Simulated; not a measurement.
**CH5ClOSi: molecular dynamics**

Aim: follow the molecule's vibrations and see whether its bonds hold. The start is relaxed first. Runs: 40 steps of 4 fs at constant energy, with velocities drawn for 500 K; 92 steps of 1 fs under a Langevin thermostat at 1000 K. SMILES of the start: CO[SiH2]Cl.

Method: RKS PBE-D4/def2-SVP.

## 1. The starting structure

Bond lengths: Si1–O2 1.680 Å, O2–C3 1.420 Å, C3–H4 1.110 Å, C3–H5 1.110 Å, C3–H6 1.110 Å, Si1–H7 1.460 Å, Si1–H8 1.459 Å, Si1–Cl9 2.128 Å. Angles: Si1–O2–C3 125.0°, O2–Si1–H7 109.5°, O2–Si1–H8 109.5°, O2–Si1–Cl9 109.5°, H7–Si1–H8 109.5°, H7–Si1–Cl9 109.5°, H8–Si1–Cl9 109.5°, O2–C3–H4 109.5°, O2–C3–H5 109.5°, O2–C3–H6 109.5°, H4–C3–H5 109.4°, H4–C3–H6 109.4°, H5–C3–H6 109.4°.

As a file:

```xyz
9

Si    0.0000    0.0000    0.0000
O     0.0000    0.0000    1.6800
C    -1.1112   -0.3437    2.4945
H    -1.8140   -0.9775    1.9143
H    -0.7584   -0.9037    3.3856
H    -1.6313    0.5809    2.8212
H     1.3768    0.0000   -0.4862
H    -0.6877    1.1914   -0.4862
Cl   -1.0032   -1.7381   -0.7093
```

## 2. Relaxing the start

input.yaml reads:

```yaml
crystal:
  periodic: [false, false, false]
  atoms:
    - { symbol: Si, position_ang: [0.0, 0.0, 0.0] }
    - { symbol: O, position_ang: [0.0, 0.0, 1.68] }
    - { symbol: C, position_ang: [-1.1112, -0.3437, 2.4945] }
    - { symbol: H, position_ang: [-1.814, -0.9775, 1.9143] }
    - { symbol: H, position_ang: [-0.7584, -0.9037, 3.3856] }
    - { symbol: H, position_ang: [-1.6313, 0.5809, 2.8212] }
    - { symbol: H, position_ang: [1.3768, 0.0, -0.4862] }
    - { symbol: H, position_ang: [-0.6877, 1.1914, -0.4862] }
    - { symbol: Cl, position_ang: [-1.0032, -1.7381, -0.7093] }
basis:
  gaussian: { orbitals: def2-SVP }
hamiltonian:
  xc: pbe
  dispersion: d4
relax:
  f_tol: 0.02
  max_steps: 40
```

Command:

```bash
> dft run input.yaml --threads 1 --pin off --max-ram 2048MiB --backend cpu --events-out ev --progress --plain --runs-dir out
```

Log, shortened:

```text
Warning: RAYON_NUM_THREADS=1 ignored (pool sized by the plan → 1); use --threads N
[...]
Functional definition: PBE
[...]
982 factors; their error is unknown
[...]
mean field -23545.78943157 eV, -865.2918017010 hartree, gradient 2.8e-5 eV, S^2 0.000000; 0 other end points of the search recorded, 0 dependent functions left out
[...]
reference -23545.78946361 eV, -865.2918028783 hartree; 25, 25 occupied and 64, 64 virtual orbitals, 982 factors
relax step   1: F+E_penalty+E_count = -23545.97066063 eV  Δ(F+E_penalty+E_count) = +0.000e0 eV  max|allowed force component| = 8.015e-1 eV/Å  Δτ_max = 0.0000 Å  (26 SCF iters, accepted)
[...]
relax step   4: F+E_penalty+E_count = -23546.05538694 eV  Δ(F+E_penalty+E_count) = -3.556e-3 eV  max|allowed force component| = 7.583e-2 eV/Å  Δτ_max = 0.0325 Å  (26 SCF iters, accepted)
[...]
relax step   7: F+E_penalty+E_count = -23546.06909345 eV  Δ(F+E_penalty+E_count) = -1.884e-3 eV  max|allowed force component| = 2.779e-2 eV/Å  Δτ_max = 0.0543 Å  (26 SCF iters, accepted)
[...]
relax step  10: F+E_penalty+E_count = -23546.06937257 eV  Δ(F+E_penalty+E_count) = -2.791e-4 eV  max|allowed force component| = 4.287e-3 eV/Å  Δτ_max = 0.0168 Å  (27 SCF iters, accepted)
[...]
relax step  12: F+E_penalty+E_count = -23546.06961132 eV  Δ(F+E_penalty+E_count) = -6.503e-6 eV  max|allowed force component| = 3.493e-2 eV/Å  Δτ_max = 0.0113 Å  (27 SCF iters, accepted)
[...]
relax step  13: F+E_penalty+E_count = -23546.06979973 eV  Δ(F+E_penalty+E_count) = -1.884e-4 eV  max|allowed force component| = 8.395e-3 eV/Å  Δτ_max = 0.0102 Å  (28 SCF iters, accepted)
982 factors; their error is unknown
mean field -23545.88940662 eV, -865.2954757161 hartree, gradient 1.3e-5 eV, S^2 0.000000; 1 other end points of the search recorded, 0 dependent functions left out
[...]
reference -23545.88943876 eV, -865.2954768972 hartree; 25, 25 occupied and 64, 64 virtual orbitals, 982 factors
Total energy: -23546.06983187 eV, -865.3021062217 hartree
Atom 0 at    -0.004416    -0.020760     0.012581 Å, force    -0.000348     0.000360     0.000279 eV/Å
Atom 1 at     0.052432    -0.290342     1.654949 Å, force     0.004099    -0.000022    -0.000209 eV/Å
Atom 2 at    -1.096141    -0.372419     2.483735 Å, force    -0.007780     0.002617    -0.008395 eV/Å
Atom 3 at    -1.758125    -1.214892     2.183310 Å, force     0.000103     0.001020     0.001078 eV/Å
Atom 4 at    -0.762858    -0.544108     3.526544 Å, force     0.005190    -0.001371     0.008118 eV/Å
Atom 5 at    -1.695464     0.566913     2.460417 Å, force     0.000711    -0.001119    -0.000443 eV/Å
Atom 6 at     1.413008    -0.027223    -0.454766 Å, force    -0.000837     0.000063     0.002669 eV/Å
Atom 7 at    -0.721316     1.260101    -0.309547 Å, force    -0.000303     0.000288     0.000285 eV/Å
Atom 8 at    -1.056119    -1.547970    -0.943323 Å, force    -0.000833    -0.001837    -0.003382 eV/Å
Dipole moment:    -0.104412     0.188435     0.195252 e Å
```

It took 38 s on 1 thread of Arm Neoverse V1, shared host; peak memory 0.14 GiB.

Relaxation path:

| step | energy from step 1 (eV) | largest force component (eV/Å) |
| --- | --- | --- |
| 1 | 0.0000 | 0.8015 |
| 2 | -0.0704 | 0.3400 |
| 3 | -0.0812 | 0.0792 |
| 4 | -0.0847 | 0.0758 |
| 5 | -0.0899 | 0.1292 |
| 6 | -0.0965 | 0.0898 |
| 7 | -0.0984 | 0.0278 |
| 8x | -0.0983 | 0.1348 |
| 9x | -0.0983 | 0.0800 |
| 10 | -0.0987 | 0.0043 |
| 11 | -0.0989 | 0.0425 |
| 12 | -0.0989 | 0.0349 |
| 13 | -0.0991 | 0.0084 |

Step 1 is the start. 2 steps were tried and not accepted (8, 9; marked x where the table lists them).

After: Bond lengths: Si1–O2 1.665 Å, O2–C3 1.419 Å, C3–H4 1.113 Å, C3–H5 1.108 Å, C3–H6 1.114 Å, Si1–H7 1.492 Å, Si1–H8 1.503 Å, Si1–Cl9 2.086 Å. Angles: Si1–O2–C3 123.9°, O2–Si1–H7 106.0°, O2–Si1–H8 111.4°, O2–Si1–Cl9 110.5°, H7–Si1–H8 112.9°, H7–Si1–Cl9 109.4°, H8–Si1–Cl9 106.6°, O2–C3–H4 111.6°, O2–C3–H5 108.4°, O2–C3–H6 112.0°, H4–C3–H5 108.4°, H4–C3–H6 108.2°, H5–C3–H6 108.2°.

## 3. Run 1

40 steps of 4 fs at constant energy, with velocities drawn for 500 K, from the relaxed start.

input.yaml reads:

```yaml
crystal:
  periodic: [false, false, false]
  atoms:
    - { symbol: Si, position_ang: [-0.004416, -0.02076, 0.012581] }
    - { symbol: O, position_ang: [0.052432, -0.290342, 1.654949] }
    - { symbol: C, position_ang: [-1.096141, -0.372419, 2.483735] }
    - { symbol: H, position_ang: [-1.758125, -1.214892, 2.18331] }
    - { symbol: H, position_ang: [-0.762858, -0.544108, 3.526544] }
    - { symbol: H, position_ang: [-1.695464, 0.566913, 2.460417] }
    - { symbol: H, position_ang: [1.413008, -0.027223, -0.454766] }
    - { symbol: H, position_ang: [-0.721316, 1.260101, -0.309547] }
    - { symbol: Cl, position_ang: [-1.056119, -1.54797, -0.943323] }
basis:
  gaussian: { orbitals: def2-SVP }
hamiltonian:
  xc: pbe
  dispersion: d4
md:
  timestep: 4.0
  n_steps: 40
  ensemble: nve
  temperature: 500.0
  initial_velocities: maxwell_boltzmann
  seed: 549298
```

Command:

```bash
> dft run input.yaml --threads 1 --pin off --max-ram 2048MiB --backend cpu --events-out ev --progress --plain --runs-dir out
```

Log, shortened:

```text
Warning: RAYON_NUM_THREADS=1 ignored (pool sized by the plan → 1); use --threads N
[...]
Functional definition: PBE
[...]
982 factors; their error is unknown
[...]
mean field -23545.88940843 eV, -865.2954757828 hartree, gradient 2.0e-5 eV, S^2 0.000000; 0 other end points of the search recorded, 0 dependent functions left out
[...]
reference -23545.88944068 eV, -865.2954769680 hartree; 25, 25 occupied and 64, 64 virtual orbitals, 982 factors
md step     0: t =     0.00 fs  T =   500.0 K  F+E_penalty+E_count = -23546.06980154 eV  E_kin = 0.452410 eV  conserved = -23545.61739155 eV  (26 SCF iters)
[...]
md step    10: t =    40.00 fs  T = 240852.8 K  F+E_penalty+E_count = -23526.77185226 eV  E_kin = 217.928465 eV  conserved = -23308.84338686 eV  (166 SCF iters, 97 dispersion substeps)
[...]
Total energy: -23521.60419307 eV, -864.4030105792 hartree
Atom 0 at    -0.139295    -1.441698     0.154380 Å, force    -3.904157     2.394019     0.347943 eV/Å
Atom 1 at     1.207297    -1.970115    -0.161219 Å, force     4.007618    -1.850471    -0.816418 eV/Å
Atom 2 at    14.265135   -19.116125     1.261628 Å, force     0.000054    -0.000006    -0.000027 eV/Å
Atom 3 at    51.991462   -31.041593    32.756914 Å, force    -0.000012     0.000005    -0.000010 eV/Å
Atom 4 at   -41.135564    95.990711    65.984207 Å, force     0.000003    -0.000001    -0.000002 eV/Å
Atom 5 at  -172.375447   183.134868   -20.829319 Å, force    -0.000000    -0.000001     0.000001 eV/Å
Atom 6 at    -0.960790    -0.229595    -0.817289 Å, force    -0.315148    -0.038010    -0.429426 eV/Å
Atom 7 at    -1.194513    -1.818169     1.131411 Å, force    -0.239769    -0.474553     0.470409 eV/Å
Atom 8 at    -2.121326    -0.308224    -1.835660 Å, force     0.451411    -0.030984     0.427531 eV/Å
Dipole moment:     6.464775   -10.181406    -2.288882 e Å
```

Run time: 15 min. Hardware: 1 thread of Arm Neoverse V1, shared host; peak memory 0.18 GiB.

## 4. The trajectory

One step in 3; energies are changes from step 0:

| time (fs) | T (K) | potential energy change (meV/atom) | total energy change (meV/atom) |
| --- | --- | --- | --- |
| 0.0 | 500 | 0.0 | 0.00 |
| 12.0 | 865 | 224.4 | 261.14 |
| 24.0 | 246213 | 1375.6 | 26078.53 |
| 36.0 | 239890 | 2230.4 | 26297.63 |
| 48.0 | 243413 | 2322.3 | 26743.74 |
| 60.0 | 243024 | 2338.0 | 26720.30 |
| 72.0 | 271595 | 2565.3 | 29820.05 |
| 84.0 | 270514 | 2676.9 | 29822.91 |
| 96.0 | 270396 | 2688.8 | 29822.92 |
| 108.0 | 270302 | 2697.0 | 29821.73 |
| 120.0 | 270082 | 2719.2 | 29821.83 |
| 132.0 | 270034 | 2724.9 | 29822.61 |
| 144.0 | 269889 | 2740.2 | 29823.38 |
| 156.0 | 270146 | 2711.7 | 29820.71 |
| 160.0 | 270112 | 2718.4 | 29824.04 |

time (fs), T (K) and a bar:
```
      0.0        500 
      8.0        379 
     12.0        865 
     20.0     205095 #######################
     28.0     244230 ###########################
     36.0     239890 ##########################
     40.0     240853 ##########################
     48.0     243413 ###########################
     56.0     241874 ###########################
     64.0     245725 ###########################
     68.0     272650 ##############################
     76.0     271344 ##############################
     84.0     270514 ##############################
     92.0     270535 ##############################
     96.0     270396 ##############################
    104.0     270324 ##############################
    112.0     270180 ##############################
    120.0     270082 ##############################
    124.0     270100 ##############################
    132.0     270034 ##############################
    140.0     270044 ##############################
    148.0     269901 ##############################
    152.0     270078 ##############################
    160.0     270112 ##############################
```

Bonds that form or break, judged by distance (formed within 1.15 times the sum of covalent radii and held on average over 12 fs, broken when stretched by half; pairs already stretched at the start don't count as bonds):

| time (fs) | bond | event |
| --- | --- | --- |
| 20.0 | C3–H6 | breaks |
| 24.0 | C3–H5 | breaks |
| 28.0 | C3–H4 | breaks |
| 32.0 | O2–C3 | breaks |

On run 1: The temperature runs away to 272650 K: the integration has become unstable, and nothing after that is physical.

## 5. Run 2

92 steps of 1 fs under a Langevin thermostat at 1000 K, from the relaxed start.

Edit input.yaml of step 3 so:

```diff
@@ -18,7 +18,8 @@
 md:
-  timestep: 4.0
-  n_steps: 40
-  ensemble: nve
-  temperature: 500.0
+  timestep: 1.0
+  n_steps: 92
+  ensemble: nvt_langevin
+  temperature: 1000.0
   initial_velocities: maxwell_boltzmann
-  seed: 549298
+  seed: 103558
+  friction: 0.01
```

Command:

```bash
> dft run input.yaml --threads 1 --pin off --max-ram 2048MiB --backend cpu --events-out ev --progress --plain --runs-dir out
```

Log, shortened:

```text
Warning: RAYON_NUM_THREADS=1 ignored (pool sized by the plan → 1); use --threads N
[...]
Functional definition: PBE
[...]
982 factors; their error is unknown
[...]
mean field -23545.88940843 eV, -865.2954757828 hartree, gradient 2.0e-5 eV, S^2 0.000000; 0 other end points of the search recorded, 0 dependent functions left out
[...]
reference -23545.88944068 eV, -865.2954769680 hartree; 25, 25 occupied and 64, 64 virtual orbitals, 982 factors
md step     0: t =     0.00 fs  T =   888.9 K  F+E_penalty+E_count = -23546.06980154 eV  E_kin = 1.034080 eV  (26 SCF iters)
[...]
md step    11: t =    11.00 fs  T =   606.8 K  F+E_penalty+E_count = -23545.48388500 eV  E_kin = 0.705944 eV  (29 SCF iters, 3 dispersion substeps)
[...]
md step    22: t =    22.00 fs  T =   855.9 K  F+E_penalty+E_count = -23545.61354917 eV  E_kin = 0.995669 eV  (28 SCF iters, 3 dispersion substeps)
[...]
md step    33: t =    33.00 fs  T =   886.6 K  F+E_penalty+E_count = -23545.52393018 eV  E_kin = 1.031446 eV  (28 SCF iters, 3 dispersion substeps)
[...]
md step    44: t =    44.00 fs  T =   938.1 K  F+E_penalty+E_count = -23545.21915294 eV  E_kin = 1.091343 eV  (29 SCF iters, 3 dispersion substeps)
md step    45: t =    45.00 fs  T =  1055.3 K  F+E_penalty+E_count = -23545.28028459 eV  E_kin = 1.227631 eV  (29 SCF iters, 3 dispersion substeps)
```

## 6. The output, continued: dynamics from the start

The log, continued, shortened:

```text
md step    46: t =    46.00 fs  T =  1108.1 K  F+E_penalty+E_count = -23545.39909144 eV  E_kin = 1.289142 eV  (28 SCF iters, 3 dispersion substeps)
[...]
md step    57: t =    57.00 fs  T =   911.7 K  F+E_penalty+E_count = -23545.13079854 eV  E_kin = 1.060587 eV  (28 SCF iters, 3 dispersion substeps)
[...]
md step    68: t =    68.00 fs  T =  1021.5 K  F+E_penalty+E_count = -23545.36501214 eV  E_kin = 1.188329 eV  (27 SCF iters, 3 dispersion substeps)
[...]
md step    79: t =    79.00 fs  T =   831.9 K  F+E_penalty+E_count = -23545.33452893 eV  E_kin = 0.967820 eV  (27 SCF iters, 3 dispersion substeps)
[...]
md step    90: t =    90.00 fs  T =   959.9 K  F+E_penalty+E_count = -23545.48187658 eV  E_kin = 1.116691 eV  (28 SCF iters, 3 dispersion substeps)
[...]
Total energy: -23545.36312626 eV, -865.2761352696 hartree
Atom 0 at    -0.147425    -0.059796     0.519085 Å, force    -1.298466     1.102686     1.373402 eV/Å
Atom 1 at    -0.750466    -0.314294     2.118674 Å, force     0.778050     0.987572    -2.562649 eV/Å
Atom 2 at    -1.329746    -1.390227     2.734656 Å, force    -1.148695     0.377657     2.709616 eV/Å
Atom 3 at    -1.557197    -2.303635     2.241299 Å, force    -0.391094    -1.114114    -2.102177 eV/Å
Atom 4 at    -0.600802    -1.812195     3.470156 Å, force    -0.379854     0.435283     0.685367 eV/Å
Atom 5 at    -2.364312    -1.072460     3.198634 Å, force     1.637422    -0.443506    -0.194488 eV/Å
Atom 6 at     1.322070    -0.302934     0.509179 Å, force     0.186565     0.172522    -0.110744 eV/Å
Atom 7 at    -0.595666     1.523986     0.250733 Å, force     0.601031    -1.964440     0.012205 eV/Å
Atom 8 at    -0.928010    -1.505073    -0.795579 Å, force     0.015043     0.446340     0.189468 eV/Å
Dipole moment:     0.066104    -0.046138     0.054566 e Å
```

It took 4 min on 1 thread of Arm Neoverse V1, shared host; peak memory 0.12 GiB.

## 7. The trajectory

One step in 5; energies are changes from step 0:

```csv
time (fs),T (K),potential energy change (meV/atom)
0.0,889,0.0
5.0,699,44.1
10.0,618,68.9
15.0,550,70.5
20.0,606,71.5
25.0,736,70.8
30.0,742,71.1
35.0,889,64.3
40.0,819,86.4
45.0,1055,87.7
50.0,924,108.4
55.0,1063,98.9
60.0,999,96.5
65.0,760,118.6
70.0,1140,56.6
75.0,1113,67.1
80.0,763,91.6
85.0,1079,54.3
90.0,960,65.3
92.0,875,78.5
```

time (fs), T (K) and a bar:
```
      0.0        889 ################
      4.0        720 #######
      8.0        665 ####
     12.0        600 
     16.0        615 #
     20.0        606 
     24.0        873 ###############
     28.0        635 ##
     32.0        878 ################
     36.0        899 #################
     40.0        819 ############
     44.0        938 ###################
     48.0       1116 #############################
     52.0       1048 #########################
     56.0        954 ####################
     60.0        999 ######################
     64.0        926 ##################
     68.0       1021 ########################
     72.0       1135 ##############################
     76.0        976 #####################
     80.0        763 #########
     84.0        865 ###############
     88.0        927 ##################
     92.0        875 ###############
```

## 8. Snapshots as a file

Extended XYZ, with forces in eV/Å:

```xyz
9
time_fs=12.0 T=600 dE=0.5838
Si   -0.030   -0.059    0.003   -0.603    2.309    3.152
O     0.070   -0.123    1.798   -0.391   -0.518   -2.063
C    -1.096   -0.454    2.546    0.301   -1.211   -0.008
H    -1.707   -1.203    1.960    0.045    0.253    0.619
H    -0.812   -0.914    3.555   -0.118    0.330   -0.922
H    -1.729    0.417    2.755   -0.290    0.528    0.035
H     1.411    0.284   -0.138    0.150   -0.411   -0.717
H    -0.948    1.196   -0.254    0.642   -0.801   -0.098
Cl   -1.027   -1.546   -1.009    0.265   -0.480    0.003
9
time_fs=23.0 T=893 dE=0.4519
Si   -0.045   -0.071    0.114   -1.004    1.314   -1.627
O     0.002   -0.031    1.768   -1.090   -1.471    1.145
C    -1.117   -0.555    2.617    1.328   -0.713   -1.055
H    -1.790   -1.244    2.028    0.402    0.316    0.215
H    -0.683   -1.153    3.481   -0.267    0.702   -0.631
H    -1.706    0.302    2.932   -0.331    0.493    0.503
H     1.329    0.119   -0.448    0.073   -0.147    0.317
H    -0.995    1.024   -0.416    0.559   -0.068    0.467
Cl   -0.995   -1.562   -1.049    0.330   -0.425    0.666
9
time_fs=34.0 T=896 dE=0.5684
Si   -0.061   -0.058    0.168   -0.379   -0.716   -1.449
O    -0.174   -0.085    1.790    0.924    0.397   -0.491
C    -1.088   -0.634    2.642    0.872   -2.979    1.557
H    -1.813   -1.331    2.136    0.169    0.324    0.275
H    -0.449   -1.249    3.396   -1.126    0.298   -0.649
H    -1.595    0.078    3.266   -0.796    1.134    0.386
H     1.268   -0.198   -0.391    1.100    0.157    0.249
H    -0.696    1.171   -0.191   -0.587    1.219   -0.630
Cl   -0.940   -1.558   -1.063   -0.178    0.166    0.752
9
time_fs=46.0 T=1108 dE=0.6707
Si   -0.074   -0.051    0.154    1.422    0.439    1.144
O    -0.321   -0.161    1.788   -0.496   -0.787    1.139
C    -1.113   -0.840    2.782   -0.002   -1.493   -2.221
H    -1.954   -1.378    2.222    0.671   -0.008    0.582
H    -0.542   -1.656    3.417   -0.687    1.677   -0.833
H    -1.648   -0.051    3.285   -0.167    0.483    1.395
H     1.442   -0.299    0.228   -0.464    0.236   -0.796
H    -0.430    1.419   -0.156   -0.051   -0.788   -0.426
Cl   -0.913   -1.549   -1.021   -0.227    0.240    0.015
9
time_fs=58.0 T=998 dE=0.9073
Si   -0.051   -0.042    0.232    0.966    0.398   -0.884
O    -0.428   -0.306    1.828   -1.079   -0.329    1.249
C    -1.258   -1.042    2.825    2.166    0.402    0.196
H    -2.041   -1.671    2.354    0.176    0.011   -0.021
H    -0.536   -1.639    3.519   -0.758    0.228   -1.438
H    -1.680   -0.376    3.618   -0.251    0.431   -0.831
H     1.576   -0.141    0.194   -1.683    0.178    0.011
H    -0.527    1.259   -0.698    0.425   -1.140    1.610
Cl   -0.896   -1.537   -0.964    0.039   -0.179    0.108
9
time_fs=69.0 T=1111 dE=0.5411
Si   -0.062   -0.060    0.346   -1.249   -0.518   -0.097
O    -0.573   -0.389    1.883    0.655    1.335   -1.625
C    -1.293   -1.123    2.796    0.680   -0.825    1.230
H    -1.913   -1.978    2.428   -0.101    0.420   -0.588
H    -0.447   -1.665    3.351   -1.285    0.523    0.620
H    -1.963   -0.413    3.394    0.727   -0.862   -0.099
H     1.412    0.012    0.227    0.311   -0.141    0.219
H    -0.680    1.117   -0.331    0.047    0.463    0.431
Cl   -0.890   -1.514   -0.903    0.214   -0.396   -0.090
9
time_fs=80.0 T=763 dE=0.8242
Si   -0.122   -0.080    0.468   -0.864    0.033   -2.024
O    -0.660   -0.368    1.902   -0.695   -0.874    4.608
C    -1.289   -1.282    2.798   -0.837    1.966   -0.180
H    -1.777   -1.946    2.098   -0.232   -1.651    0.271
H    -0.729   -1.625    3.704    0.635   -0.458   -0.936
H    -2.126   -0.744    3.319    0.047    0.103   -0.352
H     1.279   -0.180    0.409    1.988   -0.036   -0.322
H    -0.701    1.242    0.296   -0.034    0.895   -0.854
Cl   -0.905   -1.496   -0.856   -0.009    0.022   -0.210
9
time_fs=92.0 T=875 dE=0.7067
Si   -0.147   -0.060    0.519   -1.298    1.103    1.373
O    -0.750   -0.314    2.119    0.778    0.988   -2.563
C    -1.330   -1.390    2.735   -1.149    0.378    2.710
H    -1.557   -2.304    2.241   -0.391   -1.114   -2.102
H    -0.601   -1.812    3.470   -0.380    0.435    0.685
H    -2.364   -1.073    3.199    1.637   -0.444   -0.195
H     1.322   -0.303    0.509    0.187    0.172   -0.111
H    -0.596    1.524    0.251    0.601   -1.964    0.012
Cl   -0.928   -1.505   -0.796    0.015    0.446    0.190
```

On run 2: Against a set 1000 K the second half averages 969 K with a spread of 152 K. The bonding pattern survives the run.

## 9. Summary of results

| quantity | value |
| --- | --- |
| relaxation of the start | 10 moves, 0.099 eV lower |
| run 1: length | 40 steps of 4 fs |
| run 1: temperature, first and last step | 500 and 270112 K |
| run 1: temperature, second half | mean 270210 K, from 269889 to 270749 K |
| run 1: potential energy, second half | +2707 meV/atom from this run's first step |
| run 1: largest change of the total energy | 29877.10 meV/atom |
| run 1: bonds formed or broken | 4 |
| run 2: length | 92 steps of 1 fs |
| run 2: temperature, first and last step | 889 and 875 K |
| run 2: temperature, second half | mean 969 K, from 547 to 1151 K |
| run 2: potential energy, second half | +83 meV/atom from this run's first step |
| run 2: bonds formed or broken | 0 |

In words: Mean temperatures of the second halves: none that means anything (unstable run), 969 K. Bonds changed in run 1 (an artefact of the unstable or too long step). 92 fs on 9 atoms is far too short and small for converged averages. The nuclei move classically, without zero-point motion, which matters most for hydrogen.
